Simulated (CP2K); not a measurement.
# CH2BF3O (SMILES OC(F)(F)BF) at PM3

What is the energy change on altering one bond length of CH2BF3O at PM3? 

The results are computed with CP2K 2026.2.

## (1) The molecule

CH2BF3O has 8 atoms, charge 0, and is taken as a singlet. As SMILES, `OC(F)(F)BF`. The coordinates come from a GFN2-xTB relaxation. This is one conformer, not always the lowest.

Bond lengths: O1–C2 1.343 Å, C2–F3 1.382 Å, C2–F4 1.382 Å, C2–B5 1.631 Å, B5–F6 1.294 Å, O1–H7 0.971 Å, B5–H8 1.168 Å. Angles: O1–C2–F3 110.1°, O1–C2–F4 109.6°, O1–C2–B5 112.0°, F3–C2–F4 101.9°, F3–C2–B5 111.0°, F4–C2–B5 111.7°, C2–B5–F6 117.2°, C2–O1–H7 110.8°, C2–B5–H8 122.6°, F6–B5–H8 120.1°.

## (2) A single-point energy at PM3

mol.inp

```
&FORCE_EVAL
 METHOD Quickstep
 &DFT
  CHARGE 0
  MULTIPLICITY 1
  &QS
   METHOD PM3
   EPS_DEFAULT 1.0E-10
   &SE
    &COULOMB
     CUTOFF [angstrom] 50
     RC_RANGE [angstrom] 0
    &END
    &EXCHANGE
     CUTOFF [angstrom] 50
     RC_RANGE [angstrom] 0
    &END
   &END
  &END
  &POISSON
   PERIODIC NONE
   POISSON_SOLVER ANALYTIC
  &END
  &SCF
   SCF_GUESS ATOMIC
   EPS_SCF 1.0E-07
   MAX_SCF 150
   &DIAGONALIZATION
    ALGORITHM STANDARD
   &END
   &MIXING
    METHOD DIRECT_P_MIXING
    ALPHA 0.4
   &END
  &END
  &PRINT
   &MOMENTS
    PERIODIC F
    REFERENCE COM
    MAX_MOMENT 1
   &END
   &MO ON
    ENERGIES T
    OCCUPATION_NUMBERS T
    NDIGITS 6
    &EACH
     QS_SCF 0
    &END
    ADD_LAST NUMERIC
   &END
   &HIRSHFELD OFF
   &END
  &END
 &END
 &SUBSYS
  &CELL
   ABC [angstrom] 10.7 10.1 11.4
   PERIODIC NONE
  &END
  &COORD
   O     -1.269300    -0.268150     0.580760
   C      0.037040    -0.004390     0.414710
   F      0.368180     1.175230     1.055100
   F      0.789190    -0.929330     1.113160
   B      0.454750     0.047740    -1.161230
   F     -0.087030     0.972240    -1.887510
   H     -1.500360    -0.285750     1.523450
   H      1.207520    -0.707590    -1.638440
  &END
  &TOPOLOGY
   &CENTER_COORDINATES
   &END
  &END
 &END
&END
&GLOBAL
 PROJECT mol
 RUN_TYPE ENERGY
 PRINT_LEVEL MEDIUM
&END
```

The run is started by

```bash
$ OMP_NUM_THREADS=1 cp2k.psmp -i mol.inp > mol.out 2>&1
```

The log of the run:

```text
CP2K| version string:                                       CP2K version 2026.2
[...]
 GLOBAL| Method name                                                        CP2K
[...]
 GLOBAL| Run type                                                         ENERGY
[...]
                             - Atoms:                                          8
[...]
                             - Spherical basis functions:                     26
[...]
 Number of electrons:                                                         36
[...]
     1 P_Mix/Diag. 0.40E+00    0.0     0.76892861       -61.3644802887 -6.14E+01
[...]
    22 DIIS/Diag.  0.84E-07    0.0     0.00000007       -67.0486872671 -1.42E-13
  *** SCF run converged in    22 steps ***
  Core-core repulsion energy [eV]:                           3061.76153959341036
  Core Hamiltonian energy [eV]:                             -3119.55281409594045
  Two-electron integral energy [eV]:                        -3533.39258360010854
  Electronic energy [eV]:                                   -4886.24910589599494
  Total energy [eV]:                                        -1824.48756630258481
  Atomic reference energy [eV]:                              1814.23398399784878
  Heat of formation [kcal/mol]:                              -236.45324392082443
[...]
 SE_DIPOLE| Moment [Debye]          0.19682277       0.48007891       0.53014359
 SE_DIPOLE| Derivative [a.u.]       0.00000000       0.00000000       0.00000000
 ENERGY| Total FORCE_EVAL ( QS ) energy [hartree]            -67.048687267075309
[...]
```

Wall time 1.7 s (1 thread of Intel Xeon Platinum 8259CL at 2.50GHz (Skylake/Cascade Lake), shared host); peak memory 0.19 GiB.

## (3) The distorted shape, same level

run.inp

```
&GLOBAL
 PROJECT run
 RUN_TYPE ENERGY
 PRINT_LEVEL MEDIUM
&END

&FORCE_EVAL
 METHOD QUICKSTEP
 &DFT
  &QS
   METHOD PM3
   EPS_DEFAULT 1.0E-10
   &SE
    &COULOMB
     CUTOFF [angstrom] 50
     RC_RANGE [angstrom] 0
    &END
    &EXCHANGE
     CUTOFF [angstrom] 50
     RC_RANGE [angstrom] 0
    &END
   &END
  &END
  &POISSON
   PERIODIC NONE
   POISSON_SOLVER ANALYTIC
  &END
  &SCF
   SCF_GUESS ATOMIC
   EPS_SCF 1.0E-07
   MAX_SCF 150
   &DIAGONALIZATION
    ALGORITHM STANDARD
   &END
   &MIXING
    METHOD DIRECT_P_MIXING
    ALPHA 0.4
   &END
  &END
  &PRINT
   &MOMENTS
    PERIODIC F
    REFERENCE COM
    MAX_MOMENT 1
   &END
   &MO ON
    ENERGIES T
    OCCUPATION_NUMBERS T
    NDIGITS 6
    &EACH
     QS_SCF 0
    &END
    ADD_LAST NUMERIC
   &END
   &HIRSHFELD OFF
   &END
  &END
 &END
 &SUBSYS
  &CELL
   ABC 11 10.1 11.4
   PERIODIC NONE
  &END
  &COORD
   O     -1.532770    -0.003784     0.747784
   C     -0.226430     0.259976     0.581734
   F      0.104710     1.439596     1.222124
   F      0.525720    -0.664964     1.280184
   B      0.191280     0.312106    -0.994206
   F     -0.350500     1.236606    -1.720486
   H     -1.763830    -0.021384     1.690474
   H      1.207520    -0.707590    -1.638440
  &END
  &TOPOLOGY
   &CENTER_COORDINATES
   &END
  &END
 &END
&END
```

The run is started by

```bash
$ OMP_NUM_THREADS=1 cp2k.psmp run.inp > run.out
```

The log of the run:

```text
CP2K| version string:                                       CP2K version 2026.2
[...]
 GLOBAL| Method name                                                        CP2K
[...]
 GLOBAL| Run type                                                         ENERGY
[...]
                             - Atoms:                                          8
[...]
                             - Spherical basis functions:                     26
[...]
 Number of electrons:                                                         36
[...]
     1 P_Mix/Diag. 0.40E+00    0.0     0.76899845       -61.4346816686 -6.14E+01
[...]
    22 DIIS/Diag.  0.90E-07    0.0     0.00000008       -67.0157357549 -1.14E-13
  *** SCF run converged in    22 steps ***
  Core-core repulsion energy [eV]:                           3042.48970750933404
  Core Hamiltonian energy [eV]:                             -3118.22440046694965
  Two-electron integral energy [eV]:                        -3495.71243419896200
  Electronic energy [eV]:                                   -4866.08061756643019
  Total energy [eV]:                                        -1823.59091005709683
  Atomic reference energy [eV]:                              1814.23398399784878
  Heat of formation [kcal/mol]:                              -215.77585804471570
[...]
 SE_DIPOLE| Moment [Debye]          0.29395274       0.37724940       0.49089929
 SE_DIPOLE| Derivative [a.u.]       0.00000000       0.00000000       0.00000000
 ENERGY| Total FORCE_EVAL ( QS ) energy [hartree]            -67.015735754935591
[...]
```

It took 1.5 s on 1 thread of Intel Xeon Platinum 8259CL at 2.50GHz (Skylake/Cascade Lake), shared host; peak memory 0.19 GiB.

## (4) Summary of results

Level: PM3.

```
                                                         quantity            value
                                        first shape: total energy     -67.04869 Eh
                                       first shape: dipole moment           0.74 D
                                         first shape: HOMO energy        -12.41 eV
                                   first shape: heat of formation  -236.5 kcal/mol
                                    distorted shape: total energy     -67.01574 Eh
                                   distorted shape: dipole moment           0.69 D
                                     distorted shape: HOMO energy        -11.88 eV
                               distorted shape: heat of formation  -215.8 kcal/mol
energy change with the B5–H8 bond stretched from 1.168 to 1.577 Å         0.897 eV
```

In words: With the B5–H8 bond stretched from 1.168 to 1.577 Å the energy rises by 0.90 eV (20.7 kcal/mol). The first shape isn't relaxed at this level, so the change isn't measured from a minimum.
